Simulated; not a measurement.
# V: a trial structure relaxed

Aim: relax a trial structure of V and see where it ends.

Method: DFT PBE, scalar-relativistic, plane waves, PAW.

2 further runs of the same task are left out: 1 that didn't finish, 1 set aside as unsound or not needed.

### 1 The system as given

It takes space group P4/mmm (No. 123, tetragonal). Conventional cell: a = 3.229 Å, b = 3.229 Å, c = 14.000 Å, α = 90.00°, β = 90.00°, γ = 90.00°. V (site symmetry 4/mmm) is surrounded by 4 V at 3.23 Å.

As a file:

```cif
data_structure
_symmetry_space_group_name_H-M 'P4/mmm'
_symmetry_Int_Tables_number 123
_cell_length_a 3.2290
_cell_length_b 3.2290
_cell_length_c 14.0000
_cell_angle_alpha 90.000
_cell_angle_beta 90.000
_cell_angle_gamma 90.000
_cell_volume 145.97
loop_
_atom_site_label
_atom_site_type_symbol
_atom_site_symmetry_multiplicity
_atom_site_Wyckoff_symbol
_atom_site_fract_x
_atom_site_fract_y
_atom_site_fract_z
_atom_site_occupancy
V1 V 1 b 0.00000 0.00000 0.50000 1
```

A structure generator made this guess: random sheet by layer group and Wyckoff sites. Lengths come from tabulated atomic sizes and are only a guess.

It is a sheet, periodic along a and b, with vacuum along c; volumes and pressures of the box carry no meaning, and space groups named for it are those of the box.

### 2 The guess as it stands, on a coarse mesh

File input.yaml:

```yaml
crystal:
  lattice:
    - [3.229004, 0.0, 0.0]
    - [0.0, 3.229004, 0.0]
    - [0.0, 0.0, 14.0]
  atoms:
    - { symbol: V, position: [0.0, 0.0, 0.5], spin: 2.0 }
  periodic: [true, true, false]
basis:
  ecutwfc: 420
kpoints:
  mp_grid: { grid: [6, 6, 1] }
hamiltonian:
  xc: pbe
scf:
  occupations: { method: gaussian, width: 0.1 }
  lower_state_search: "off"
output:
  forces: true
  stress: true
  eigenvalues: true
  populations: true
magnetization:
  spin_polarized: true
```

Launch:

```
> dft run input.yaml --threads 1 --pin off --max-ram 2048MiB --backend cpu --events-out ev --progress --plain --runs-dir out
```

Standard output (excerpt; [...] marks lines left out):

```text
Warning: crystal.periodic: the lattice vector that does not repeat stood 0.000° off the slab's normal, 14.000 Å along it as the deck builds it. The run solves the slab on a vector along the normal, 23.800 Å long, with every atom where it was (on the deck's vector they left 14.00 Å outside [...]
Warning: RAYON_NUM_THREADS=1 ignored (pool sized by the plan → 1); use --threads N
[...]
Pseudopotentials: kind: paw
Pseudopotential: V, paw, valence charge 13, recommended cutoff 420 eV (normal), V.paw
Functional definition: PBE
[...]
Crystal: 1 atoms, lattice volume = 248.150 Å³
Basis set: ecut = 420 eV, 4887 PW (Γ), exchange–correlation on 48×48×320 points (8 copies of the dense FFT grid, shifted against one another)
Bands: 12, of which v1, the nominal top of the filled ones, is band 7 counted from 1 (6 counted from 0)
Symmetry: 16 space group operations
Space group: P4/mmm (ITA 123), of the structure as read, at distance tolerance 6.3e-5 Å
Magnetic group: BNS 123.339 (UNI 999), of the structure as read, at distance tolerance 6.3e-5 Å
k-points: 10 of 36
[...]
Starting moments: Σ|m| = 2 μB on 1 of 1 site
[...]
SCF iter   1: F=—  HF=-2908.608219 eV  |F-HF|=—  |Δ(HF+E_count)|=         —  Δρ=3.30e-2 (↑3.30e-2 ↓1.29e-2)  dr2=1.85e0  dr2_m=1.12e0  M=3.622 μB ∫|m|=3.623 μB  β_m=1.00  ethr=3.10e-3  ⟨swp⟩=8.2  Hψ=1751  notcnv=0
[...]
spin=Collinear: LDOS preconditioning applied to the charge; magnetization (m = ρ↑ − ρ↓) channel mixes plain (no charge-response kernel on spin).
[...]
spin-set hold released at iteration 6 (site moments contracting): the magnetisation degrees of freedom join the quasi-Newton model from the next iteration; the mixer history was flushed
[...]
SCF iter  14: F=-2908.847615 eV  HF=-2908.847615 eV  |F-HF|=1.39e-9  |Δ(HF+E_count)|=   4.28e-8  Δρ=5.33e-7 (↑5.33e-7 ↓1.43e-7)  dr2=7.46e-10  dr2_m=1.37e-10  M=3.833 μB ∫|m|=3.834 μB  ethr=7.69e-10  ⟨swp⟩=9.8  Hψ=1265  notcnv=0
[...]
SCF converged after 14 iterations
Magnetization: 3.8332 μB (8.4166 up, 4.5834 down)
Absolute magnetization: 3.8340 μB (∫|ρ↑−ρ↓|, with the PAW one-centre terms)
Spin contamination: 0.0033 ħ² per cell (⟨S²⟩ above its minimum at these occupations)
Per-site moments (μB) at R_I (Å): [(3.254579123050141, 1.3319641500000001)]
Free energy (F): -2908.847615 eV
[...]
E sigma→0 (E₀):  -2908.837334 eV
Entropy (-TS):   -0.020561 eV (-20.561 meV/atom)
Fermi energy:    -4.119571 eV
[...]
--- Forces (eV/Å), atoms counted from 1 ---
  atom   1  V     -0.00000000     0.00000000     0.00000000
[...]
--- 2D stress c σ (N/m, compression-positive) ---
       -3.656225       0.000000       0.000000
        0.000000      -3.656225       0.000000
        0.000000       0.000000       0.000000
  P = ½ c Tr σ = -3.6562 N/m
--- Band table (eV; the first three rows and the last of 20) ---
  k-point 0 ↑: bands = ["-69.0917", "-43.0043", "-43.0043", "-42.8413", "-7.8493", "-5.7252", "-4.8504", "-3.9085", "-3.9085", "-3.5652", "-3.5645", "-0.4591"]
[...]
--- Löwdin populations: 1 site ---
  site symbol       q [e]    m [muB]
     0      V     12.8514     3.7434
  spilling = 0.011427 (of n_electrons = 13.000000)
```

It took 4.6 s on 1 thread of AMD EPYC 7B13 (Zen 3), shared host; peak memory 0.48 GiB.

Per atom:

```
atom  moment in the atom's sphere (μB)  Löwdin electrons
  V1                              3.25             12.85
```

Read-out: largest force 0.00 eV/Å, gap on this mesh none (metal). A guess like this is first relaxed loosely on the coarse mesh.

### 3 A loose first relaxation

input.yaml: that of step 2 with these lines changed.

```diff
@@ -24 +24,6 @@
   spin_polarized: true
+relax:
+  adjacent_minimum: "off"
+  f_tol: 0.04
+  max_steps: 70
+  cell: { stress_2d_tol: 0.16 }
```

Launch:

```
> dft run input.yaml --threads 1 --pin off --max-ram 2048MiB --backend cpu --events-out ev --progress --plain --runs-dir out
```

Standard output:

```text
Warning: crystal.periodic: the lattice vector that does not repeat stood 0.000° off the slab's normal, 14.000 Å along it as the deck builds it. The run solves the slab on a vector along the normal, 23.800 Å long, with every atom where it was (on the deck's vector they left 14.00 Å outside them, and the widest stretch free of ions among them is 0.00 Å). A fractional position that the run reports is one of the run's cell, which starts as this one, and not of the deck's: it goes into a deck with that cell's vectors. The slab on that cell runs as it stands in a deck that lists each atom with its symbol and moment, types crystal.periodic and leaves out crystal.checkpoint, crystal.saddle_side, crystal.structure_sha256, crystal.space_group, crystal.setting, crystal.reduce_to_primitive, crystal.supercell, crystal.defects and each atom's wyckoff. Where those keys changed the vectors of the plane, lay the indices of each lattice_plane and lattice_line anew on these rows. Along the normal they count this vector already. An outside_sphere can name other atoms there (type this run's as sites). In the order of the run's atom list the slab is: crystal.lattice: [[3.229004, 0.0, 0.0], [0.0, 3.229004, 0.0], [0.0, 0.0, 23.8]]; position: [0.0, 0.0, 0.2941176470588235];
Warning: RAYON_NUM_THREADS=1 ignored (pool sized by the plan → 1); use --threads N
crystal.periodic: the lattice vector that does not repeat stood 0.000° off the slab's normal, 14.000 Å along it as the deck builds it. The run solves the slab on a vector along the normal, 23.800 Å long, with every atom where it was (on the deck's vector they left 14.00 Å outside them, and the widest stretch free of ions among them is 0.00 Å). A fractional position that the run reports is one of the run's cell, which starts as this one, and not of the deck's: it goes into a deck with that cell's vectors. The slab on that cell runs as it stands in a deck that lists each atom with its symbol and moment, types crystal.periodic and leaves out crystal.checkpoint, crystal.saddle_side, crystal.structure_sha256, crystal.space_group, crystal.setting, crystal.reduce_to_primitive, crystal.supercell, crystal.defects and each atom's wyckoff. Where those keys changed the vectors of the plane, lay the indices of each lattice_plane and lattice_line anew on these rows. Along the normal they count this vector already. An outside_sphere can name other atoms there (type this run's as sites). In the order of the run's atom list the slab is: crystal.lattice: [[3.229004, 0.0, 0.0], [0.0, 3.229004, 0.0], [0.0, 0.0, 23.8]]; position: [0.0, 0.0, 0.2941176470588235];
Engine: dft, x86_64-unknown-linux-gnu
Pseudopotentials: kind: paw
Pseudopotential: V, paw, valence charge 13, recommended cutoff 420 eV (normal), V.paw
Functional definition: PBE
  parameter kappa = 0.804
  parameter beta = 0.06672455060314922
  exchange = pbe_x(kappa = kappa, mu = beta*pi^2/3)
  correlation = pbe_c(beta = beta)
Crystal: 1 atoms, lattice volume = 248.150 Å³
Basis set: ecut = 420 eV, 4887 PW (Γ), exchange–correlation on 48×48×320 points (8 copies of the dense FFT grid, shifted against one another)
Bands: 12, of which v1, the nominal top of the filled ones, is band 7 counted from 1 (6 counted from 0)
Symmetry: 16 space group operations
Space group: P4/mmm (ITA 123), of the structure as read, at distance tolerance 6.3e-5 Å
Magnetic group: BNS 123.339 (UNI 999), of the structure as read, at distance tolerance 6.3e-5 Å
k-points: 10 of 36
Non-local potential: V, projectors of the file, l = 0: 3, l = 1: 2, l = 2: 3, l = 3: 1
PAW form: soft (Blöchl's): semilocal exchange-correlation on the pseudo side does not see the compensation charge
PAW one-centre angular grid: V, 590 points (default); XC on 64 Gauss nodes
Initial density: superposition of atomic densities (neutral atoms: chi_scale 0, normalization atom)
Starting moments: Σ|m| = 2 μB on 1 of 1 site
Initial wavefunctions: pseudopotential atomic-orbital guess
Functional: x = pbe(κ = 0.804, μ = 0.2195149727645171), c = pbe(β = 0.06672455060314922)
SCF iter   1: F=—  HF=-2908.608219 eV  |F-HF|=—  |Δ(HF+E_count)|=         —  Δρ=3.30e-2 (↑3.30e-2 ↓1.29e-2)  dr2=1.85e0  dr2_m=1.12e0  M=3.622 μB ∫|m|=3.623 μB  β_m=1.00  ethr=3.10e-3  ⟨swp⟩=8.2  Hψ=1751  notcnv=0
preconditioner: auto → LDOS  [metal: Δε(μ)=0.068 eV  Ē_g=3.188 eV  σ=0.100 eV  W_gap=0.33  n_scr=12 (ndim 8)  ℏωp=5.3 eV  f_vac=0.767  D(μ)=6.70/eV (n_scr^D=44)]
spin=Collinear: LDOS preconditioning applied to the charge; magnetization (m = ρ↑ − ρ↓) channel mixes plain (no charge-response kernel on spin).
SCF iter   2: F=—  HF=-2908.725807 eV  |F-HF|=—  |Δ(HF+E_count)|=   1.18e-1  Δρ=1.64e-2 (↑1.64e-2 ↓5.66e-3)  dr2=1.44e0  dr2_m=8.44e-2  M=3.993 μB ∫|m|=3.994 μB  β_m=1.00  ethr=3.10e-3  ⟨swp⟩=2.5  Hψ=569  notcnv=0  defer=14
SCF iter   3: F=—  HF=-2908.605108 eV  |F-HF|=—  |Δ(HF+E_count)|=   1.21e-1  Δρ=6.30e-3 (↑6.30e-3 ↓5.02e-3)  dr2=9.79e-2  dr2_m=5.42e-2  M=3.833 μB ∫|m|=3.834 μB  β_m=0.30  ethr=3.10e-3  ⟨swp⟩=3.5  Hψ=467  notcnv=0  defer=14
SCF iter   4: F=—  HF=-2908.700187 eV  |F-HF|=—  |Δ(HF+E_count)|=   9.51e-2  Δρ=5.17e-3 (↑5.17e-3 ↓3.48e-3)  dr2=2.97e-2  dr2_m=3.47e-2  M=3.833 μB ∫|m|=3.834 μB  β_m=0.30  ethr=7.53e-4  ⟨swp⟩=2.1  Hψ=476  notcnv=0  defer=15
SCF iter   5: F=—  HF=-2908.783990 eV  |F-HF|=—  |Δ(HF+E_count)|=   8.38e-2  Δρ=3.08e-3 (↑3.08e-3 ↓3.01e-3)  dr2=1.43e-2  dr2_m=1.59e-2  M=3.833 μB ∫|m|=3.834 μB  β_m=0.30  ethr=2.28e-4  ⟨swp⟩=2.6  Hψ=464  notcnv=0  defer=15
SCF iter   6: F=—  HF=-2908.813553 eV  |F-HF|=—  |Δ(HF+E_count)|=   2.96e-2  Δρ=2.27e-3 (↑1.97e-3 ↓2.27e-3)  dr2=2.97e-3  dr2_m=9.20e-3  M=3.833 μB ∫|m|=3.834 μB  β_m=0.30  ethr=1.10e-4  ⟨swp⟩=1.7  Hψ=284  notcnv=0  defer=15
Mixer restart at iter 6: flushing history
spin-set hold released at iteration 6 (site moments contracting): the magnetisation degrees of freedom join the quasi-Newton model from the next iteration; the mixer history was flushed
SCF iter   7: F=—  HF=-2908.828404 eV  |F-HF|=—  |Δ(HF+E_count)|=   1.49e-2  Δρ=1.74e-3 (↑1.74e-3 ↓1.65e-3)  dr2=8.65e-4  dr2_m=6.10e-3  M=3.833 μB ∫|m|=3.834 μB  β_m=0.65  ethr=2.28e-5  ⟨swp⟩=1.9  Hψ=338  notcnv=0  defer=15
SCF iter   8: F=—  HF=-2908.846817 eV  |F-HF|=—  |Δ(HF+E_count)|=   1.84e-2  Δρ=7.88e-4 (↑7.88e-4 ↓1.18e-4)  dr2=5.64e-4  dr2_m=4.30e-4  M=3.833 μB ∫|m|=3.834 μB  β_m=0.78  ethr=6.65e-6  ⟨swp⟩=2.5  Hψ=447  notcnv=0  defer=15
SCF iter   9: F=—  HF=-2908.847466 eV  |F-HF|=—  |Δ(HF+E_count)|=   6.50e-4  Δρ=2.47e-4 (↑2.47e-4 ↓1.31e-4)  dr2=1.36e-4  dr2_m=3.96e-5  M=3.833 μB ∫|m|=3.834 μB  β_m=0.88  ethr=4.34e-6  ⟨swp⟩=2.7  Hψ=392  notcnv=0  defer=15
SCF iter  10: F=—  HF=-2908.847589 eV  |F-HF|=—  |Δ(HF+E_count)|=   1.22e-4  Δρ=1.83e-4 (↑1.83e-4 ↓5.00e-5)  dr2=4.09e-5  dr2_m=1.98e-5  M=3.833 μB ∫|m|=3.834 μB  β_m=0.94  ethr=1.04e-6  ⟨swp⟩=2.6  Hψ=367  notcnv=0  defer=15
SCF iter  11: F=—  HF=-2908.847614 eV  |F-HF|=—  |Δ(HF+E_count)|=   2.56e-5  Δρ=9.45e-5 (↑9.45e-5 ↓8.99e-6)  dr2=1.30e-5  dr2_m=5.19e-6  M=3.833 μB ∫|m|=3.834 μB  β_m=0.97  ethr=3.15e-7  ⟨swp⟩=2.5  Hψ=421  notcnv=0  defer=15
SCF iter  12: F=—  HF=-2908.847614 eV  |F-HF|=—  |Δ(HF+E_count)|=   2.70e-7  Δρ=3.69e-5 (↑3.69e-5 ↓8.48e-6)  dr2=1.69e-6  dr2_m=8.00e-7  M=3.833 μB ∫|m|=3.834 μB  β_m=0.98  ethr=1.00e-7  ⟨swp⟩=2.7  Hψ=385  notcnv=0  defer=15
SCF iter  13: F=—  HF=-2908.847615 eV  |F-HF|=—  |Δ(HF+E_count)|=   5.39e-7  Δρ=1.08e-5 (↑1.08e-5 ↓9.20e-7)  dr2=1.57e-7  dr2_m=6.57e-8  M=3.833 μB ∫|m|=3.834 μB  β_m=0.99  ethr=1.30e-8  ⟨swp⟩=2.5  Hψ=367  notcnv=0  defer=15
SCF iter  14: F=-2908.847615 eV  HF=-2908.847615 eV  |F-HF|=1.39e-9  |Δ(HF+E_count)|=   4.28e-8  Δρ=5.33e-7 (↑5.33e-7 ↓1.43e-7)  dr2=7.46e-10  dr2_m=1.37e-10  M=3.833 μB ∫|m|=3.834 μB  ethr=7.69e-10  ⟨swp⟩=9.8  Hψ=1265  notcnv=0
SCF 1 converged in 14 iterations: F = -2908.847615 eV  dr2 = 7.46e-10
relax step   1: F+E_penalty+E_count = -2908.84761456 eV  Δ(F+E_penalty+E_count) = +0.000e0 eV  max|allowed force component| = 0.000e0 eV/Å  Δτ_max = 0.0000 Å  P = -3.656 N/m  Ω = 248.150 Å³  fix = [c, alpha, beta]  reactions: c +0.000 N/m  (14 SCF iters, dr2 threshold 1.00e-7 eV, accepted)
[... from here on, the SCF cycles and remarks between the steps are left out ...]
relax step   2: F+E_penalty+E_count = -2909.04860450 eV  Δ(F+E_penalty+E_count) = -2.010e-1 eV  max|allowed force component| = 0.000e0 eV/Å  Δτ_max = 0.0000 Å  P = -4.707 N/m  Ω = 228.399 Å³  energy of the carried Pulay correction = +4.318e-4 eV  fix = [c, alpha, beta]  reactions: c +0.000 N/m  (10 SCF iters, dr2 threshold 1.00e-7 eV, accepted)
relax step   3: F+E_penalty+E_count = -2909.32439477 eV  Δ(F+E_penalty+E_count) = -2.758e-1 eV  max|allowed force component| = 0.000e0 eV/Å  Δτ_max = 0.0000 Å  P = -4.377 N/m  Ω = 205.777 Å³  energy of the carried Pulay correction = +9.727e-4 eV  fix = [c, alpha, beta]  reactions: c +0.000 N/m  (7 SCF iters, dr2 threshold 1.00e-7 eV, accepted)
relax step   4: F+E_penalty+E_count = -2909.54661616 eV  Δ(F+E_penalty+E_count) = -2.222e-1 eV  max|allowed force component| = 0.000e0 eV/Å  Δτ_max = 0.0000 Å  P = -3.509 N/m  Ω = 184.334 Å³  energy of the carried Pulay correction = +1.538e-3 eV  fix = [c, alpha, beta]  reactions: c +0.000 N/m  (9 SCF iters, dr2 threshold 1.00e-7 eV, accepted)
relax step   5: F+E_penalty+E_count = -2909.75157173 eV  Δ(F+E_penalty+E_count) = -2.050e-1 eV  max|allowed force component| = 0.000e0 eV/Å  Δτ_max = 0.0000 Å  P = -3.579 N/m  Ω = 163.567 Å³  energy of the carried Pulay correction = +2.142e-3 eV  fix = [c, alpha, beta]  reactions: c +0.000 N/m  (11 SCF iters, dr2 threshold 1.00e-7 eV, accepted)
relax step   6: F+E_penalty+E_count = -2910.03997390 eV  Δ(F+E_penalty+E_count) = -2.884e-1 eV  max|allowed force component| = 0.000e0 eV/Å  Δτ_max = 0.0000 Å  P = -4.771 N/m  Ω = 144.514 Å³  energy of the carried Pulay correction = +2.751e-3 eV  fix = [c, alpha, beta]  reactions: c +0.000 N/m  (14 SCF iters, dr2 threshold 1.00e-7 eV, accepted)
relax step   7: F+E_penalty+E_count = -2910.17504292 eV  Δ(F+E_penalty+E_count) = -1.351e-1 eV  max|allowed force component| = 0.000e0 eV/Å  Δτ_max = 0.0000 Å  P = -0.486 N/m  Ω = 126.640 Å³  energy of the carried Pulay correction = +3.377e-3 eV  fix = [c, alpha, beta]  reactions: c +0.000 N/m  (37 SCF iters, dr2 threshold 1.00e-7 eV, accepted)
relax step   8: F+E_penalty+E_count = -2910.17532563 eV  Δ(F+E_penalty+E_count) = -2.827e-4 eV  max|allowed force component| = 0.000e0 eV/Å  Δτ_max = 0.0000 Å  P = +0.411 N/m  Ω = 124.826 Å³  energy of the carried Pulay correction = +3.443e-3 eV  fix = [c, alpha, beta]  reactions: c +0.000 N/m  (8 SCF iters, dr2 threshold 1.00e-7 eV, accepted)
relax step   9: F+E_penalty+E_count = -2910.17572644 eV  Δ(F+E_penalty+E_count) = -4.008e-4 eV  max|allowed force component| = 0.000e0 eV/Å  Δτ_max = 0.0000 Å  P = -0.009 N/m  Ω = 125.652 Å³  energy of the carried Pulay correction = +3.413e-3 eV  fix = [c, alpha, beta]  reactions: c +0.000 N/m  (8 SCF iters, dr2 threshold 1.00e-7 eV, accepted)
relax step  10: F+E_penalty+E_count = -2910.17355638 eV  Δ(F+E_penalty+E_count) = +2.170e-3 eV  max|allowed force component| = 0.000e0 eV/Å  Δτ_max = 0.0000 Å  P = -0.019 N/m  Ω = 125.652 Å³  fix = [c, alpha, beta]  reactions: c +0.000 N/m  stress off target by 1.87e-2 N/m on what of the cell is left free  SCF on the basis re-selected at this cell (its energy is not comparable with the rows above)  (7 SCF iters)
basis re-selected at this cell: Δ(F+E_penalty+E_count) = +2.170e-3 eV, ΔP = -0.009 N/m vs the last step (what re-selecting the basis moved, of the pressure what is left beyond the Pulay correction that the steps carried, after the strain that the cell walked since its last selection, with what the two solves' SCF thresholds leave and, on support functions, any second-order correction that the steps lacked; it is no measure of the basis error at this ecutwfc). The dense FFT grid was sized anew with the basis: this SCF ran on 16×16×160 points, the steps before it on 24×24×160, so part of this shift can come from that change (see relax.cell in the input reference). This SCF's stress stands 1.87e-2 N/m from its target on what of the cell is left free (relax.cell.stress_2d_tol is 1.60e-1 N/m) and its largest allowed force component is 0.00e0 eV/Å (relax.f_tol is 4.00e-2 eV/Å): within both
SCF converged after 7 iterations
Magnetization: 0.2927 μB (6.6463 up, 6.3537 down)
Absolute magnetization: 0.2936 μB (∫|ρ↑−ρ↓|, with the PAW one-centre terms)
Spin contamination: 0.0016 ħ² per cell (⟨S²⟩ above its minimum at these occupations)
Per-site moments (μB) at R_I (Å): [(0.20642317706545793, 0.9478087406860882)]
Free energy (F): -2910.173556 eV
Harris-Foulkes:  -2910.173556 eV  (|F-HF|=1.00e-11)
Internal energy: -2910.164575 eV  (E = F + TS)
E sigma→0 (E₀):  -2910.169066 eV
Entropy (-TS):   -0.008981 eV (-8.981 meV/atom)
Fermi energy:    -5.113809 eV
--- Per-component energies (eV) ---
  E_band       = -425.601574
  E_kinetic    = 336.324976
  E_local      = -16668.299109  (includes V_loc(G=0)·N_el)
  E_nonlocal   = -41.243015
  E_hartree    = 8156.236287
  E_xc         = -128.528231
  E_vxc        = -162.774425  (∫ρ·V_xc dr)
  E_paw        = -1115.369530  (= ΣΔE_a)
  E_vpaw       = -202.082540  (= ΣTr[D̂ρ^β])
  E_aug_tail   = 0.000266  (compensation charges beyond the density's cutoff)
  E_ewald      = 6550.713782
  E_smearing   = -0.008981  (= −TS)
  E_closure    = -0.000000  (closes the sum)
  Σ components = -2910.173556   (vs F -2910.173556, Δ=0.00e0)
--- Forces (eV/Å), atoms counted from 1 ---
  atom   1  V      0.00000000    -0.00000000     0.00000000
  max |Σ_I F_I| component: 3.94e-31 eV/Å
--- 2D stress c σ (N/m, compression-positive) ---
       -0.018725       0.000000       0.000000
        0.000000      -0.018725       0.000000
        0.000000       0.000000       0.000000
  P = ½ c Tr σ = -0.0187 N/m
--- Band table (eV; the first three rows and the last of 20) ---
  k-point 0 ↑: bands = ["-69.1493", "-42.9924", "-41.9914", "-41.9914", "-9.5386", "-7.6311", "-6.2449", "-4.8713", "-2.2033", "-2.2033", "-0.8249", "-0.5058"]
  k-point 1 ↑: bands = ["-69.0735", "-42.9378", "-42.4408", "-41.9526", "-8.6300", "-6.8751", "-5.7239", "-5.2914", "-2.1060", "-2.0518", "-1.4990", "0.2350"]
  k-point 2 ↑: bands = ["-68.9187", "-43.2945", "-42.8271", "-41.8741", "-7.2497", "-6.4643", "-4.9395", "-3.9622", "-2.6903", "-1.9070", "-0.2475", "2.4216"]
  k-point 9 ↓: bands = ["-68.3245", "-43.2226", "-43.2226", "-42.3096", "-8.7524", "-5.3442", "-5.3442", "-2.3142", "0.9308", "5.4567", "5.4567", "7.9994"]
--- Relaxed structure (9 steps of the walk, 9 accepted, 1 SCFs on fresh bases) ---
  F+E_penalty+E_count = -2910.17355638 eV   max|allowed force component| = 0.000e0 eV/Å   (the final SCF, on the basis selected at the relaxed cell)
  cell:  # Å, volume = 125.6523 Å³
    - [2.2977181592390017, -3.364727864048644e-33, 0.0]
    - [-3.364727864048644e-33, 2.2977181592390017, 0.0]
    - [0.0, 0.0, 23.8]
  atoms:
    - { symbol: V, position: [0.0, 0.0, 0.2941176470588235] }
--- Löwdin populations: 1 site ---
  site symbol       q [e]    m [muB]
     0      V     12.8248     0.2794
  spilling = 0.013477 (of n_electrons = 13.000000)
```

It took 40 s on 1 thread of AMD EPYC 7B13 (Zen 3), shared host; peak memory 0.52 GiB.

Relaxation path:

```
step  energy from step 1 (eV/cell)  largest force component (eV/Å)  area (Å²)
   1                        0.0000                          0.0000     10.426
   2                       -0.2010                          0.0000      9.597
   3                       -0.4768                          0.0000      8.646
   4                       -0.6990                          0.0000      7.745
   5                       -0.9040                          0.0000      6.873
   6                       -1.1924                          0.0000      6.072
   7                       -1.3274                          0.0000      5.321
   8                       -1.3277                          0.0000      5.245
   9                       -1.3281                          0.0000      5.280
  10                       -1.3259                          0.0000      5.280
```

Step 1 is the start. The plane-wave basis is chosen anew at step 10, where the geometry repeats and the energy can jump. The program itself set the box along c to 23.8 Å, to cut off the images.

```
                                                 before            after
                                 a (Å)            3.229            2.298
                                 b (Å)            3.229            2.298
                                 γ (°)             90.0             90.0
                        area (Å²/atom)            10.43             5.28
thickness between outermost nuclei (Å)             0.00             0.00
                 shortest distance (Å)            3.229            2.298
                           layer group  p4/mmm (No. 61)  p4/mmm (No. 61)
```

Per atom:

```
atom  moment in the atom's sphere (μB)  Löwdin electrons
  V1                              0.21             12.82
```

The Löwdin counts miss 0.18 of the 13 electrons, which the atomic orbitals do not span, so they are no charges.

(Continued in part 2 of 2.)
